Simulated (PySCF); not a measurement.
**CH3Cl2Pb− (SMILES [CH3][Pb-]([Cl])[Cl]) at CCSD(T)/def2-SVP (core potential)**

Aim: the energy change on altering one bond length of CH3Cl2Pb− at CCSD(T)/def2-SVP (core potential), from 2 runs. Input form: a Python script.

The calculation is run with PySCF 2.14.0.

2 further runs of the same task are left out: 2 set aside as unsound or not needed.

### 1 The structure to begin with

CH3Cl2Pb− has 7 atoms, charge -1, and is taken as a singlet. As SMILES, `[CH3][Pb-]([Cl])[Cl]`. Geometry: a GFN2-xTB relaxation, a rough one for these elements and not checked as a minimum.

Bond lengths: C1–Pb2 2.401 Å, Pb2–Cl3 2.608 Å, Pb2–Cl4 2.609 Å, C1–H5 1.091 Å, C1–H6 1.085 Å, C1–H7 1.085 Å. Angles: C1–Pb2–Cl3 96.4°, C1–Pb2–Cl4 96.3°, Cl3–Pb2–Cl4 107.3°, Pb2–C1–H5 109.8°, Pb2–C1–H6 112.2°, Pb2–C1–H7 112.6°, H5–C1–H6 107.4°, H5–C1–H7 107.3°, H6–C1–H7 107.3°.

### 2 The energy at CCSD(T)/def2-SVP (core potential)

input.py reads:

```python
from pyscf import gto, cc

mol = gto.M(
    atom='''
C       -1.033460      -0.001700      -0.010310
Pb       1.161720       0.001720      -0.982990
Cl       2.046150      -2.096670       0.289000
Cl       2.035410       2.105320       0.288230
H       -1.782520      -0.144760      -0.789970
H       -1.261030       0.933400       0.491200
H       -1.166290      -0.797300       0.714840
''',
    spin=0,
    basis='def2-svp',
    max_memory=1860,
    ecp={'Pb': 'def2-svp'},
    verbose=3,
    charge=-1,
)

hf = mol.RHF()
hf.conv_tol = 1e-10
hf.kernel()
if not hf.converged:
    hf = hf.newton().run(hf.mo_coeff, hf.mo_occ)

mycc = cc.CCSD(hf, frozen=15)
mycc.kernel()
e_t = mycc.ccsd_t()
energy = mycc.e_tot + e_t
print(f'total energy: {energy:.8f} hartree')
```

Started as:

```bash
$ OMP_NUM_THREADS=1 python input.py
```

The program printed:

```text
converged SCF energy = -1150.26685643442
E(CCSD) = -1150.824321008478  E_corr = -0.5574645740534491
CCSD(T) correction = -0.0139096074864401
total energy: -1150.83823062 hartree
```

Wall time 25 s (1 thread of Intel Xeon Platinum 8488C (Sapphire Rapids), shared host); peak memory 0.47 GiB.

### 3 The distorted shape

job.py reads:

```python
from pyscf import gto, scf, cc

molecule = gto.M(
    atom='''
C   -0.927192   0.634802  -0.590450
Pb   1.267988   0.638222  -1.563130
Cl   2.152418  -1.460168  -0.291140
Cl   2.141678   2.741822  -0.291910
H   -1.676252   0.491742  -1.370110
H   -1.154762   1.569902  -0.088940
H   -1.166290  -0.797300   0.714840
''',
    ecp={'Pb': 'def2-svp'},
    basis='def2-svp',
    verbose=3,
    max_memory=1860,
    charge=-1,
)

mf = scf.RHF(molecule)
mf.conv_tol = 1e-10
mf.kernel()
if not mf.converged:
    mf = mf.newton().run(mf.mo_coeff, mf.mo_occ)

mycc = cc.CCSD(mf, frozen=15)
mycc.kernel()
e_t = mycc.ccsd_t()
etot = mycc.e_tot + e_t
print(f'total energy: {etot:.8f} hartree')
```

Started as:

```bash
$ OMP_NUM_THREADS=1 python job.py
```

The program printed:

```text
converged SCF energy = -1150.13406665037
E(CCSD) = -1150.708004231636  E_corr = -0.5739375812653532
CCSD(T) correction = -0.0179966593294949
total energy: -1150.72600089 hartree
```

It took 25 s on 1 thread of Intel Xeon Platinum 8488C (Sapphire Rapids), shared host; peak memory 0.45 GiB.

### 4 Outcome

At CCSD(T)/def2-SVP (core potential), 15 core orbitals frozen:

```
                                                              quantity           value
                                             first shape: total energy  -1150.83823 Eh
                      first shape: HOMO energy (Hartree–Fock orbitals)        -3.79 eV
                      first shape: LUMO energy (Hartree–Fock orbitals)         6.58 eV
    first shape: HOMO–LUMO gap (to an unbound level, set by the basis)        10.37 eV
             first shape: correlation energy (15 core orbitals frozen)      -571.4 mEh
                                           first shape: (T) correction      -13.91 mEh
                                            first shape: T1 diagnostic           0.011
                                         distorted shape: total energy  -1150.72600 Eh
                  distorted shape: HOMO energy (Hartree–Fock orbitals)        -4.12 eV
                  distorted shape: LUMO energy (Hartree–Fock orbitals)         5.72 eV
distorted shape: HOMO–LUMO gap (to an unbound level, set by the basis)         9.84 eV
         distorted shape: correlation energy (15 core orbitals frozen)      -591.9 mEh
                                       distorted shape: (T) correction      -18.00 mEh
                                        distorted shape: T1 diagnostic           0.017
     energy change with the C1–H7 bond stretched from 1.085 to 1.952 Å        3.054 eV
```

With the C1–H7 bond stretched from 1.085 to 1.952 Å the energy rises by 3.05 eV (70 kcal/mol). The first shape isn't relaxed at this level, so the change isn't measured from a minimum. The triples (first shape) make up 2.4 % of the correlation energy. Mulliken charges (distorted shape) of the mean-field density run from -0.62 on Cl4 to +0.72 on Pb2. The triples (distorted shape) make up 3.0 % of the correlation energy.
